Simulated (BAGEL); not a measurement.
**AlSiH3OF2 ((F)2Al-O-SiH3): HF/3-21G (density fitting with qzvpp-jkfit)**

What is the energy change on altering one bond length of AlSiH3OF2 ((F)2Al-O-SiH3) at HF/3-21G (density fitting with qzvpp-jkfit)? 

The results are computed with BAGEL 1.2.2.

5 further runs of the same task are left out: 4 that didn't finish, 1 set aside as unsound or not needed. Runs told in other sessions of the task aren't counted.

## (1) The molecule

AlSiH3OF2 has 8 atoms, charge 0, and is taken as a singlet. Geometry: a GFN2-xTB relaxation, a rough one for these elements and not checked as a minimum.

Bond lengths: Al1–F2 1.640 Å, Al1–F3 1.640 Å, Al1–O4 1.649 Å, O4–Si5 1.642 Å, Si5–H6 1.462 Å, Si5–H7 1.463 Å, Si5–H8 1.462 Å. Angles: F2–Al1–F3 118.5°, F2–Al1–O4 120.7°, F3–Al1–O4 120.7°, Al1–O4–Si5 179.8°, O4–Si5–H6 105.8°, O4–Si5–H7 105.5°, O4–Si5–H8 105.8°, H6–Si5–H7 113.0°, H6–Si5–H8 112.9°, H7–Si5–H8 113.0°.

## (2) A single-point energy at HF/3-21G (density fitting with qzvpp-jkfit)

The input, hf.json:

```json
{ "bagel": [

{
  "title": "molecule",
  "basis": "3-21g",
  "df_basis": "qzvpp-jkfit",
  "angstrom": true,
  "geometry": [
    { "atom": "Al", "xyz": [       1.495790,       0.956600,      -0.227570 ] },
    { "atom": "F", "xyz": [       1.835730,       2.225000,       0.754630 ] },
    { "atom": "F", "xyz": [       2.556750,       0.583240,      -1.420950 ] },
    { "atom": "O", "xyz": [       0.117100,       0.076810,      -0.020430 ] },
    { "atom": "Si", "xyz": [      -1.254170,      -0.801120,       0.189990 ] },
    { "atom": "H", "xyz": [      -2.235910,       0.123040,       0.755820 ] },
    { "atom": "H", "xyz": [      -0.889730,      -1.880370,       1.107910 ] },
    { "atom": "H", "xyz": [      -1.625560,      -1.283200,      -1.139400 ] }
  ]
},

{ "title": "hf" },

{ "title": "print", "file": "orbitals.molden", "orbitals": true }

]}
```

Command:

```console
BAGEL_NUM_THREADS=1 BAGEL hf.json > hf.out
```

Log:

```text
* using 1 threads per process

  ===============================================================
  ===============================================================

  *** Geometry ***

  { "atom" : "Al", "xyz" : [      2.826633,      1.807712,     -0.430045 ] },
  { "atom" : "F", "xyz" : [      3.469027,      4.204641,      1.426044 ] },
  { "atom" : "F", "xyz" : [      4.831557,      1.102164,     -2.685206 ] },
  { "atom" : "O", "xyz" : [      0.221287,      0.145150,     -0.038607 ] },
  { "atom" : "Si", "xyz" : [     -2.370038,     -1.513897,      0.359029 ] },
  { "atom" : "H", "xyz" : [     -4.225258,      0.232512,      1.428293 ] },
  { "atom" : "H", "xyz" : [     -1.681346,     -3.553384,      2.093646 ] },
  { "atom" : "H", "xyz" : [     -3.071863,     -2.424897,     -2.153154 ] },

  Number of auxiliary basis functions:      541

  Since a DF basis is specified, we compute 2- and 3-index integrals:
    o Being stored without compression. Storage requirement is 0.015 GB

  Number of basis functions:       59
  Number of electrons      :       56

    * METHOD: MOLECULE                             0.20

  *** RHF ***

  === Nuclear Repulsion ===
   278.7169922346

      * DIIS with orbital gradients will be used.

  === RHF iteration (3-21g) ===
      0       -801.98639468          0.03168432           0.06
      1       -802.16817141          0.01895417           0.05
      2       -802.24768862          0.00108884           0.05
      3       -802.24815549          0.00055719           0.05
      4       -802.24823779          0.00005651           0.05
      5       -802.24824033          0.00001481           0.05
      6       -802.24824050          0.00000278           0.05
      7       -802.24824051          0.00000060           0.05
      8       -802.24824051          0.00000022           0.05
      9       -802.24824051          0.00000008           0.06
     10       -802.24824051          0.00000002           0.06
     11       -802.24824051          0.00000001           0.05
    * SCF iteration converged.

    * Permanent dipole moment:
           (    0.805714,     0.513820,    -0.122042) a.u.

    * METHOD: HF                                   0.79

    * METHOD: PRINT                                0.01

  ===============================================================
```

It took 1.3 s on 1 thread of Arm Neoverse V2, shared host; peak memory 0.098 GiB.

## (3) The distorted shape

The input, input.json:

```json
{ "bagel" : [

{
  "title" : "molecule",
  "basis" : "3-21g",
  "df_basis" : "qzvpp-jkfit",
  "angstrom" : true,
  "geometry" : [
    { "atom" : "Al", "xyz" : [    1.087857,   -0.565500,   -1.406225 ] },
    { "atom" : "F", "xyz" : [    1.835730,    2.225000,    0.754630 ] },
    { "atom" : "F", "xyz" : [    2.148817,   -0.938860,   -2.599605 ] },
    { "atom" : "O", "xyz" : [   -0.290833,   -1.445290,   -1.199085 ] },
    { "atom" : "Si", "xyz" : [   -1.662103,   -2.323220,   -0.988665 ] },
    { "atom" : "H", "xyz" : [   -2.643843,   -1.399060,   -0.422835 ] },
    { "atom" : "H", "xyz" : [   -1.297663,   -3.402470,   -0.070745 ] },
    { "atom" : "H", "xyz" : [   -2.033493,   -2.805300,   -2.318055 ] }
  ]
},
{ "title" : "hf" },
{ "title" : "print", "file" : "orbitals.molden", "orbitals" : true }

]}
```

Command:

```console
BAGEL_NUM_THREADS=1 BAGEL input.json > input.out
```

Log:

```text
* using 1 threads per process

  ===============================================================
  ===============================================================

  *** Geometry ***

  { "atom" : "Al", "xyz" : [      2.055752,     -1.068640,     -2.657380 ] },
  { "atom" : "F", "xyz" : [      3.469027,      4.204641,      1.426044 ] },
  { "atom" : "F", "xyz" : [      4.060676,     -1.774188,     -4.912541 ] },
  { "atom" : "O", "xyz" : [     -0.549595,     -2.731202,     -2.265942 ] },
  { "atom" : "Si", "xyz" : [     -3.140919,     -4.390250,     -1.868306 ] },
  { "atom" : "H", "xyz" : [     -4.996139,     -2.643840,     -0.799042 ] },
  { "atom" : "H", "xyz" : [     -2.452228,     -6.429736,     -0.133689 ] },
  { "atom" : "H", "xyz" : [     -3.842745,     -5.301249,     -4.380489 ] },

  Number of auxiliary basis functions:      541

  Since a DF basis is specified, we compute 2- and 3-index integrals:
    o Being stored without compression. Storage requirement is 0.015 GB

  Number of basis functions:       59
  Number of electrons      :       56

    * METHOD: MOLECULE                             0.20

  *** RHF ***

  === Nuclear Repulsion ===
   242.1668119182

      * DIIS with orbital gradients will be used.

  === RHF iteration (3-21g) ===
      0       -801.58530177          0.03295918           0.06
      1       -800.78061325          0.04477881           0.05
      2       -801.81530876          0.01622197           0.05
      3       -801.88778402          0.00632585           0.05
      4       -801.92459657          0.00249300           0.05
      5       -801.93831697          0.00201358           0.05
      6       -801.94086332          0.00102793           0.05
      7       -801.94185781          0.00040054           0.05
      8       -801.94202205          0.00016856           0.05
      9       -801.94206778          0.00013764           0.06
     10       -801.94212881          0.00009954           0.05
     11       -801.94219473          0.00005269           0.05
     12       -801.94220561          0.00004383           0.05
     13       -801.94220844          0.00001167           0.05
     14       -801.94220867          0.00001191           0.05
     15       -801.94220872          0.00000145           0.05
     16       -801.94220873          0.00000043           0.05
     17       -801.94220873          0.00000019           0.05
     18       -801.94220873          0.00000010           0.05
     19       -801.94220873          0.00000007           0.05
     20       -801.94220873          0.00000006           0.05
     21       -801.94220873          0.00000005           0.05
     22       -801.94220873          0.00000003           0.05
     23       -801.94220873          0.00000001           0.05
     24       -801.94220873          0.00000001           0.05
    * SCF iteration converged.

    * Permanent dipole moment:
           (    1.434040,     2.362641,     1.207691) a.u.

    * METHOD: HF                                   1.46

    * METHOD: PRINT                                0.01

  ===============================================================
```

Wall time 1.9 s (1 thread of Arm Neoverse V2, shared host); peak memory 0.1 GiB.

## (4) Results

At HF/3-21G (density fitting with qzvpp-jkfit):

| quantity | value |
| --- | --- |
| first shape: total energy | -802.24824 Eh |
| first shape: dipole moment | 2.45 D |
| first shape: HOMO energy | -12.45 eV |
| first shape: LUMO energy | 2.72 eV |
| first shape: HOMO–LUMO gap | 15.17 eV |
| distorted shape: total energy | -801.94221 Eh |
| distorted shape: dipole moment | 7.67 D |
| distorted shape: HOMO energy | -8.49 eV |
| distorted shape: LUMO energy | -2.05 eV |
| distorted shape: HOMO–LUMO gap | 6.44 eV |
| energy change with the Al1–F2 bond stretched from 1.640 to 3.608 Å | 8.328 eV |

What this shows: With the Al1–F2 bond stretched from 1.640 to 3.608 Å the energy rises by 8.33 eV (803 kJ/mol). The first shape isn't relaxed at this level, so the change isn't measured from a minimum. A restricted reference can't describe the breaking bond well at this length.
